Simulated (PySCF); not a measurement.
# CH₄B₂F₂O₂: runs on many settings

Aim: see how CH₄B₂F₂O₂ (`OB(O)CB(F)F`) answers to the choice of functional, basis, grid and SCF options.

The runs use PySCF 2.14.0, with density-fitted response routines of our own; the level of theory stands in each step. All values are computed, except where a source is named. Atoms are numbered from 0 throughout.

**1. Starting geometry**

11 atoms, charge 0, multiplicity 1; geometry from: GFN2-xTB.

Bonds of the start (Å): O0–B1 1.35, B1–O2 1.35, B1–C3 1.61, C3–B4 1.56, B4–F5 1.32, B4–F6 1.32, O0–H7 0.96, O2–H8 0.96, C3–H9 1.09, C3–H10 1.09.

**2. Shielding tensors: PBE0/pcSseg-1**

What the job is given:

```
{"job": {"kind": "nmr", "xc": "PBE0", "basis": "pcSseg-1"}, "charge": 0, "multiplicity": 1}
O     -1.256457    -0.032421    -1.363589
B     -0.837449    -0.035926    -0.080382
O     -1.500483     0.548432     0.940040
C      0.547091    -0.781068     0.254592
B      1.736168     0.226470     0.120290
F      2.163867     0.986178     1.113266
F      2.387435     0.438335    -1.009431
H     -2.074441     0.420663    -1.573147
H     -2.320406     1.005057     0.746158
H      0.490938    -1.167322     1.269052
H      0.669162    -1.605727    -0.442813
```

Level: GIAO PBE0/pcSseg-1 NMR shielding, non-relativistic, gas phase.

Command:

```sh
$ OMP_NUM_THREADS=1 python probes_run.py task.json out
```

The driver reads the jobs from task.json and runs them one after another.

The log of the run:

```text
coarse grid: 10088 points
cycle   1  E = -439.8486300613  dE =  9.308e-01  |g| = 1.041e+00  |ddm| = 2.870e+00
cycle   2  E = -439.7147323176  dE =  1.339e-01  |g| = 1.401e+00  |ddm| = 1.471e+00
cycle   3  E = -440.0339244148  dE = -3.192e-01  |g| = 8.192e-02  |ddm| = 8.678e-01
cycle   4  E = -440.0352122659  dE = -1.288e-03  |g| = 3.141e-02  |ddm| = 7.272e-02
cycle   5  E = -440.0354452616  dE = -2.330e-04  |g| = 4.623e-03  |ddm| = 2.266e-02
cycle   6  E = -440.0354489416  dE = -3.680e-06  |g| = 1.657e-03  |ddm| = 3.279e-03
final grid: 100736 points
cycle   7  E = -440.1010265289  dE = -6.066e-05  |g| = 6.659e-03  |ddm| = 1.736e-02
cycle   8  E = -440.1010210233  dE =  5.506e-06  |g| = 8.594e-03  |ddm| = 8.904e-03
cycle   9  E = -440.1010356600  dE = -1.464e-05  |g| = 6.326e-04  |ddm| = 5.020e-03
cycle  10  E = -440.1010357199  dE = -5.988e-08  |g| = 2.096e-04  |ddm| = 5.168e-04
cycle  11  E = -440.1010357278  dE = -7.886e-09  |g| = 2.742e-05  |ddm| = 1.258e-04
cycle  12  E = -440.1010357279  dE = -1.537e-10  |g| = 1.052e-05  |ddm| = 2.738e-05
converged SCF energy = -440.1010357279

GIAO shielding tensors (ppm)
atom      isotropic    diamagn.    paramagn.     s11        s22        s33       span
  0 O      212.962     386.979    -174.017    126.350    252.005    260.531    134.181
  1 B       73.044     195.347    -122.303     61.227     67.316     90.588     29.361
  2 O      212.838     386.975    -174.138    126.227    251.872    260.415    134.188
  3 C      182.741     260.088     -77.346    165.466    185.799    196.959     31.493
  4 B       71.556     192.721    -121.166     42.019     79.341     93.306     51.287
  5 F      237.688     467.835    -230.146     59.962    294.408    358.695    298.734
  6 F      237.564     467.809    -230.245     59.867    294.233    358.592    298.725
  7 H       28.216      30.973      -2.757     22.752     23.022     38.873     16.120
  8 H       28.216      30.971      -2.755     22.754     23.025     38.868     16.114
  9 H       31.059      31.840      -0.781     27.715     28.628     36.835      9.119
 10 H       31.061      31.831      -0.770     27.725     28.620     36.837      9.112
```

Run time: 19 s. Hardware: 1 thread of Arm Neoverse N1, shared host; peak memory 0.66 GiB.

Shifts follow as δ = σ(reference) − σ, with reference shieldings (ppm) from runs at the same level and on the same kind of geometry: ¹H TMS 31.72, ¹³C TMS 186.9, ¹⁹F CFCl3 170.9, ¹⁷O H2O 336.1, ¹¹B BF3·OEt2 100.1. The references are single molecules in the gas phase, so shifts against H2O, NH3, PH3, H3PO4 or CFCl3 are not on the usual liquid scales and can be off by tens of ppm. Atoms listed in one row are averaged.

| atoms | environment | σ (ppm) | δ (ppm) | δ scaled to CDCl3 |
| --- | --- | --- | --- | --- |
| C3 | sp3 CH2 bonded to 2 B | 182.7 | 4.2 | 2.2 |
| H7, H8 | hydrogen on an oxygen bonded to B | 28.22 | 3.50 | – |
| H9, H10 | hydrogen on an sp3 CH2 bonded to 2 B | 31.06 | 0.66 | 0.72 |
| O0, O2 | oxygen bonded to B, H | 212.9 | 123.2 | – |
| B4 | boron bonded to C, 2 F | 71.6 | 28.5 | – |
| B1 | boron bonded to C, 2 O | 73.0 | 27.0 | – |
| F5, F6 | fluorine bonded to B | 237.6 | -66.7 | – |

The scaled column applies a straight-line fit of computed shieldings to shifts measured in CDCl3; 19F shifts take a fit of their own (root-mean-square error 0.16 ppm for H, 1.9 ppm for C).

Charges from the same density, by scheme (e):

| atoms | Mulliken | IAO | Hirshfeld | ESP fit |
| --- | --- | --- | --- | --- |
| O0, O2 | -0.40 | -0.54 | -0.25 | -0.70 |
| B1 | 0.50 | 0.53 | 0.26 | 0.77 |
| C3 | -0.67 | -0.63 | -0.23 | -0.73 |
| B4 | 0.75 | 0.74 | 0.31 | 0.79 |
| F5, F6 | -0.29 | -0.32 | -0.15 | -0.31 |

Mayer bond orders: O0–B1 1.25, B1–O2 1.25, B1–C3 0.92, C3–B4 1.00, B4–F5 1.11, B4–F6 1.11.

**3. TDDFT and polarisability: PBE0/def2-SVPD**

The job, as its differences from that of step 2:

```diff
@@ -1,2 +1,2 @@
-{"job": {"kind": "nmr", "xc": "PBE0", "basis": "pcSseg-1"}, "charge": 0, "multiplicity": 1}
+{"job": {"kind": "uv", "xc": "PBE0", "basis": "def2-SVPD", "nstates": 6, "ntriplets": 2}, "charge": 0, "multiplicity": 1}
 O     -1.256457    -0.032421    -1.363589
```

Method: TDDFT PBE0/def2-SVPD, vertical, gas phase, core orbitals frozen in the response.

The log of the run:

```text
coarse grid: 10088 points
cycle   1  E = -439.5907386519  dE =  8.830e-01  |g| = 9.809e-01  |ddm| = 4.564e+00
cycle   2  E = -439.4379328930  dE =  1.528e-01  |g| = 1.363e+00  |ddm| = 2.118e+00
cycle   3  E = -439.7682509656  dE = -3.303e-01  |g| = 8.063e-02  |ddm| = 1.185e+00
cycle   4  E = -439.7695162187  dE = -1.265e-03  |g| = 3.043e-02  |ddm| = 1.074e-01
cycle   5  E = -439.7697446570  dE = -2.284e-04  |g| = 3.667e-03  |ddm| = 3.486e-02
cycle   6  E = -439.7697476217  dE = -2.965e-06  |g| = 6.863e-04  |ddm| = 5.072e-03
final grid: 100736 points
cycle   7  E = -439.8363645894  dE = -5.135e-05  |g| = 7.007e-03  |ddm| = 7.126e-02
cycle   8  E = -439.8363575187  dE =  7.071e-06  |g| = 9.276e-03  |ddm| = 1.451e-02
cycle   9  E = -439.8363752674  dE = -1.775e-05  |g| = 6.462e-04  |ddm| = 7.878e-03
cycle  10  E = -439.8363753468  dE = -7.931e-08  |g| = 1.646e-04  |ddm| = 8.172e-04
cycle  11  E = -439.8363753521  dE = -5.375e-09  |g| = 2.102e-05  |ddm| = 1.717e-04
cycle  12  E = -439.8363753522  dE = -1.000e-10  |g| = 9.307e-06  |ddm| = 4.152e-05
converged SCF energy = -439.8363753522

Static polarisability (au): isotropic 47.370, principal 41.414 46.929 53.768

Singlet excitations
state   eV       nm        f      main configurations
  1   7.9099    156.7   0.00001   H-1->L 0.97
  2   8.1425    152.3   0.05227   H->L 0.94
  3   8.3302    148.8   0.00923   H-2->L 0.95
  4   8.3502    148.5   0.14656   H->L+1 0.88
  5   8.7566    141.6   0.04448   H-3->L 0.92
  6   8.8579    140.0   0.00033   H-2->L+1 0.91

Triplet excitations (Tamm-Dancoff, eV): 7.3049 7.6715
```

It took 34 s on 1 thread of Arm Neoverse N1, shared host; peak memory 0.74 GiB.

Frontier orbitals and where they lie:

| orbital | eV | atoms |
| --- | --- | --- |
| HOMO−3 | -10.34 | C3 35 %, B1 10 %, B4 9 % |
| HOMO−2 | -10.25 | O0 42 %, O2 42 %, B1 6 % |
| HOMO−1 | -9.90 | O0 43 %, O2 43 %, B1 8 % |
| HOMO | -9.64 | C3 38 %, B1 14 %, B4 13 % |
| LUMO | -0.50 | B1 33 %, O0 17 %, O2 17 % |
| LUMO+1 | 0.13 | B4 27 %, C3 16 %, B1 15 % |
| LUMO+2 | 0.89 | B4 51 %, F5 9 %, F6 9 % |

With each of the 6 states as a Gaussian band of 0.4 eV half-width at 1/e, the curve within the window shown has maxima at 148 nm (ε 8,600) L/(mol cm). Beyond the last state computed it falls off for lack of states. The curve at chosen wavelengths:

```tsv
nm	ε (L/mol/cm)
135	775
136	1116
138	2053
139	2651
140	3331
142	4897
143	5734
145	7305
146	7924
147	8357
149	8516
150	8225
151	7715
153	6233
154	5376
155	4516
157	2955
158	2306
159	1759
161	959
162	686
164	331
165	224
166	149
168	62
169	39
```

Further results of this job:

| property | computed |
| --- | --- |
| dipole moment (D) | 3.80 |
| polarisability (Å³) | 7.02 |
| HOMO–LUMO gap (eV) | 9.14 |
| −ε(HOMO) (eV) | 9.64 |

**4. Spin-spin couplings: BLYP/cc-pVDZ**

The job, as its differences from that of step 3:

```diff
@@ -1,2 +1,2 @@
-{"job": {"kind": "uv", "xc": "PBE0", "basis": "def2-SVPD", "nstates": 6, "ntriplets": 2}, "charge": 0, "multiplicity": 1}
+{"job": {"kind": "j", "xc": "BLYP", "basis": "cc-pVDZ", "scf": {"level_shift": 0.1}}, "charge": 0, "multiplicity": 1}
 O     -1.256457    -0.032421    -1.363589
```

Method: BLYP/cc-pVDZ indirect spin-spin coupling, non-relativistic, gas phase.

The log of the run:

```text
final grid: 100736 points
cycle   1  E = -440.2380754532  dE =  9.514e-01  |g| = 1.233e+00  |ddm| = 6.928e+00
cycle   2  E = -439.9063428313  dE =  3.317e-01  |g| = 1.884e+00  |ddm| = 3.953e+00
cycle   3  E = -440.5063668574  dE = -6.000e-01  |g| = 2.163e-01  |ddm| = 2.050e+00
cycle   4  E = -440.5171984042  dE = -1.083e-02  |g| = 4.004e-02  |ddm| = 3.766e-01
cycle   5  E = -440.5174947618  dE = -2.964e-04  |g| = 1.519e-02  |ddm| = 6.721e-02
cycle   6  E = -440.5175281462  dE = -3.338e-05  |g| = 5.826e-03  |ddm| = 2.295e-02
cycle   7  E = -440.5175340508  dE = -5.905e-06  |g| = 1.494e-03  |ddm| = 7.390e-03
cycle   8  E = -440.5175344773  dE = -4.265e-07  |g| = 2.467e-04  |ddm| = 2.176e-03
cycle   9  E = -440.5175344902  dE = -1.296e-08  |g| = 3.492e-05  |ddm| = 4.357e-04
cycle  10  E = -440.5175344905  dE = -2.875e-10  |g| = 1.409e-05  |ddm| = 8.324e-05
level shift removed, Fock matrix diagonalised once more
converged SCF energy = -440.5175344905

Indirect spin-spin couplings (Hz)
  i      j    bonds     total        FC       PSO       DSO        SD
  0 O    1 B    1    -10.933   -14.656     4.019    -0.154    -0.142
  0 O    3 C    2    -14.239   -14.483     0.253    -0.009         -
  0 O    4 B    3     -0.322    -0.215    -0.031    -0.019    -0.057
  0 O    5 F    4     -1.522    -1.054    -0.274     0.091    -0.285
  0 O    6 F    4     -0.398    -0.301    -0.017    -0.016    -0.063
  0 O    7 H    1    -80.207   -68.108   -11.666    -0.433         -
  0 O    8 H    3     -1.462    -2.350     0.809     0.078         -
  0 O    9 H    3     -3.808    -3.967    -0.041     0.199         -
  0 O   10 H    3     -1.469    -1.498     0.103    -0.073         -
  1 B    2 O    1    -10.903   -14.628     4.021    -0.154    -0.142
  1 B    3 C    1     61.669    62.291    -1.243     0.353     0.269
  1 B    4 B    2     -2.197    -2.469     0.001     0.206     0.065
  1 B    5 F    3      2.966     1.469     0.818     0.053     0.624
  1 B    6 F    3      2.981     1.488     0.818     0.052     0.622
  1 B    7 H    2     -0.876     0.454    -0.221    -1.025    -0.084
  1 B    8 H    2     -0.890     0.441    -0.223    -1.024    -0.084
  1 B    9 H    2     -4.874    -4.804    -0.310     0.179     0.060
  1 B   10 H    2     -4.862    -4.795    -0.308     0.180     0.061
  2 O    3 C    2    -14.218   -14.463     0.253    -0.009         -
  2 O    4 B    3     -0.330    -0.224    -0.031    -0.019    -0.056
  2 O    5 F    4     -0.394    -0.298    -0.017    -0.016    -0.063
  2 O    6 F    4     -1.550    -1.083    -0.274     0.092    -0.285
  2 O    7 H    3     -1.460    -2.348     0.810     0.079         -
  2 O    8 H    1    -80.145   -68.046   -11.666    -0.432         -
  2 O    9 H    3     -1.492    -1.521     0.104    -0.074         -
  2 O   10 H    3     -3.781    -3.939    -0.041     0.199         -
  3 C    4 B    1     66.680    67.771    -1.662     0.382     0.189
  3 C    5 F    2     27.193    33.779    -6.912    -0.046     0.372
  3 C    6 F    2     27.200    33.788    -6.912    -0.046     0.371
  3 C    7 H    3      5.167     5.456     0.335    -0.623         -
  3 C    8 H    3      5.160     5.449     0.335    -0.623         -
  3 C    9 H    1    130.392   128.119     1.354     0.920         -
  3 C   10 H    1    130.377   128.103     1.354     0.920         -
  4 B    5 F    1    -64.123   -23.821   -41.490     1.115     0.072
  4 B    6 F    1    -63.924   -23.598   -41.514     1.115     0.073
  4 B    7 H    4     -0.174    -0.077     0.279    -0.368    -0.008
  4 B    8 H    4     -0.170    -0.073     0.279    -0.368    -0.008
  4 B    9 H    2     -4.235    -4.136    -0.353     0.194     0.061
  4 B   10 H    2     -4.244    -4.144    -0.354     0.193     0.061
  5 F    6 F    2   -164.626    81.225  -250.434    -0.763     5.346
  5 F    9 H    3     -0.537     1.466    -1.782     0.073    -0.294
  5 F   10 H    3     11.225    13.060    -0.195    -1.589    -0.051
  6 F    9 H    3     11.239    13.069    -0.192    -1.587    -0.050
  6 F   10 H    3     -0.466     1.543    -1.790     0.076    -0.295
  7 H    8 H    4      0.540     0.205    -1.448     1.782         -
  7 H    9 H    4      0.478     1.221     1.456    -2.199         -
  7 H   10 H    4     -0.308     0.427     1.605    -2.340         -
  8 H    9 H    4     -0.296     0.440     1.607    -2.342         -
  8 H   10 H    4      0.467     1.209     1.456    -2.198         -
  9 H   10 H    2     -6.595    -6.465     1.991    -2.121         -
```

Wall time 23 s (1 thread of Arm Neoverse N1, shared host); peak memory 0.49 GiB.

The basis is not made for couplings: without tight functions at the nuclei these values are rough.

A choice of the couplings up to four bonds, sorted by the number of bonds, with means over like pairs; isotopes 11B, 13C, 19F, 1H, 17O:

| pair | bonds | J (Hz) | Fermi contact (Hz) | dihedral (°) |
| --- | --- | --- | --- | --- |
| C3–H9 | 1 | 130.4 | 128.1 | – |
| O0–H7 | 1 | -80.2 | -68.1 | – |
| C3–B4 | 1 | 66.7 | 67.8 | – |
| B4–F5 | 1 | -64.0 | -23.7 | – |
| B1–C3 | 1 | 61.7 | 62.3 | – |
| O0–B1 | 1 | -10.9 | -14.6 | – |
| F5–F6 | 2 | -164.6 | 81.2 | – |
| C3–F5 | 2 | 27.2 | 33.8 | – |
| O0–C3 | 2 | -14.2 | -14.5 | – |
| H9–H10 | 2 | -6.6 | -6.5 | – |
| B1–H9 | 2 | -4.9 | -4.8 | – |
| B4–H9 | 2 | -4.2 | -4.1 | – |
| B1–B4 | 2 | -2.2 | -2.5 | – |
| F5–H9 | 3 | 5.4 | 7.3 | – |
| C3–H7 | 3 | 5.2 | 5.5 | -179 |
| B1–F5 | 3 | 3.0 | 1.5 | 89 |
| O0–H9 | 3 | -2.6 | -2.7 | – |
| O0–H8 | 3 | -1.5 | -2.3 | -1 |

Means hide unlike values in this fixed geometry: F5–H9 from -0.5 to 11.2 Hz. They hold only if the pairs exchange fast.

The spin-dipole term was solved for some atoms only; pairs without it lack that part.

The response was solved for the nuclei of B, C, F, H alone, so couplings that need other nuclei can be missing.

Quadrupole couplings from the field gradients of the same density:

| atom | isotope | eQq/h (MHz) | η |
| --- | --- | --- | --- |
| O0 | 17O | -8.415 | 0.10 |
| O2 | 17O | -8.413 | 0.10 |
| B4 | 11B | 2.664 | 0.75 |
| B1 | 11B | 2.560 | 0.52 |

Shifts (PBE0/pcSseg-1, scaled to CDCl3 for protons on carbon, raw for the others) and these couplings together give the proton spectrum at 500 MHz below. Couplings to quadrupolar nuclei are left out.

¹H NMR δ 3.50 (br s, 2H), 0.72 (m, 2H).

[end of part 1 of 2]
